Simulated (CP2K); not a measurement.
# C2H7NSi2 (SMILES CC1=N[SiH2][SiH2]1), step by step, part 4 of 4

CP2K 2026.2. The steps go on from the part before.

### 5 Energy and forces at AM1 (run 4)

Input file mol.inp:

```
&GLOBAL
  PROJECT mol
  RUN_TYPE ENERGY_FORCE
  PRINT_LEVEL MEDIUM
&END GLOBAL
&FORCE_EVAL
  METHOD QS
  &DFT
    CHARGE 0
    MULTIPLICITY 1
    &QS
      METHOD AM1
      EPS_DEFAULT 1.0E-10
      &SE
        &COULOMB
          CUTOFF [angstrom] 50
          RC_RANGE [angstrom] 0
        &END COULOMB
        &EXCHANGE
          CUTOFF [angstrom] 50
          RC_RANGE [angstrom] 0
        &END EXCHANGE
      &END SE
    &END QS
    # cluster boundary conditions
    &POISSON
      PERIODIC NONE
      POISSON_SOLVER ANALYTIC
    &END POISSON
    # self-consistent field
    &SCF
      SCF_GUESS ATOMIC
      EPS_SCF 1.0E-07
      MAX_SCF 100
      ADDED_MOS 2
      &DIAGONALIZATION
        ALGORITHM STANDARD
      &END DIAGONALIZATION
      &MIXING
        METHOD DIRECT_P_MIXING
        ALPHA 0.4
      &END MIXING
    &END SCF
    &PRINT
      &MOMENTS
        PERIODIC F
        REFERENCE COM
        MAX_MOMENT 1
      &END MOMENTS
      &MO ON
        ENERGIES T
        OCCUPATION_NUMBERS T
        NDIGITS 6
        &EACH
          QS_SCF 0
        &END EACH
        ADD_LAST NUMERIC
      &END MO
      &HIRSHFELD OFF
      &END HIRSHFELD
    &END PRINT
  &END DFT
  # structure
  &SUBSYS
    # box in angstrom
    &CELL
      ABC [angstrom] 17.1 16.8 16.5
      PERIODIC NONE
    &END CELL
    &COORD
      C      7.023000     7.059710     9.431715
      C      7.961683     7.828815     8.568823
      N      8.822573     8.672798     8.995526
      Si     9.699094     9.306058     7.569224
      Si     7.917160     7.572211     6.740964
      H      7.351333     5.991174     9.465253
      H      6.970047     7.444694    10.479946
      H      5.998461     7.100484     8.987077
      H      9.525876    10.746549     7.346931
      H     11.131648     8.986444     7.552074
      H      6.807061     8.157782     5.993726
      H      8.480826     6.338634     6.199153
    &END COORD
    &TOPOLOGY
      &CENTER_COORDINATES
      &END CENTER_COORDINATES
    &END TOPOLOGY
  &END SUBSYS
  &PRINT
    &FORCES ON
    &END FORCES
  &END PRINT
&END FORCE_EVAL
```

On the command line:

```
$ OMP_NUM_THREADS=1 cp2k.psmp mol.inp > mol.out
```

What it wrote (excerpt; [...] marks lines left out):

```text
CP2K| version string:                                       CP2K version 2026.2
[...]
 GLOBAL| Method name                                                        CP2K
[...]
 GLOBAL| Run type                                                   ENERGY_FORCE
[...]
                             - Atoms:                                         12
[...]
                             - Spherical basis functions:                     27
[...]
 Number of electrons:                                                         28
[...]
  *** SCF run converged in    26 steps ***
  Core-core repulsion energy [eV]:                           1858.45368533797523
  Core Hamiltonian energy [eV]:                             -1101.23991640304212
  Two-electron integral energy [eV]:                        -2965.50514341348344
  Electronic energy [eV]:                                   -2583.99248810978406
  Total energy [eV]:                                         -725.53880277180872
  Atomic reference energy [eV]:                               726.75489419621636
  Heat of formation [kcal/mol]:                                28.04373668241344
[...]
 ENERGY| Total FORCE_EVAL ( QS ) energy [hartree]            -26.663061555283555
[...]
```

Run time: 0.48 s. Hardware: 1 thread of Arm Neoverse N1, shared host; peak memory 0.14 GiB.

### 6 Results

This closing draws on all 4 parts.

```
                                                              quantity           value
                                   run 1, AM1: total energy at the end    -26.66748 Eh
                                             run 1, AM1: dipole moment          1.33 D
                                         run 1, AM1: heat of formation   25.3 kcal/mol
                                    doublet anion, run 2: total energy    -26.72852 Eh
              doublet anion, run 2: HOMO energy (highest over α and β)        -1.98 eV
       doublet anion, run 2: heat of formation at this unrelaxed shape  -13.0 kcal/mol
                        doublet anion, run 2: largest force on an atom      0.922 eV/Å
                         doublet anion, run 3: total energy at the end    -26.73146 Eh
                               doublet anion, run 3: heat of formation  -14.9 kcal/mol
                                              run 4, AM1: total energy    -26.66306 Eh
                                             run 4, AM1: dipole moment          1.59 D
                                               run 4, AM1: HOMO energy        -8.95 eV
                                               run 4, AM1: LUMO energy        -1.53 eV
                                             run 4, AM1: HOMO–LUMO gap         7.42 eV
                 run 4, AM1: heat of formation at this unrelaxed shape   28.0 kcal/mol
                                  run 4, AM1: largest force on an atom      1.290 eV/Å
adiabatic electron affinity (to the doublet anion, no zero-point term)        1.741 eV
```

What this shows: The adiabatic electron affinity (to the doublet anion, no zero-point term) is 1.74 eV (168 kJ/mol). The largest force (run 4, AM1) is 1.29 eV/Å: the shape isn't a stationary point for this species at this level. The optimisation (run 1, AM1) took 22 steps. The optimisation (doublet anion, run 3) took 23 steps.
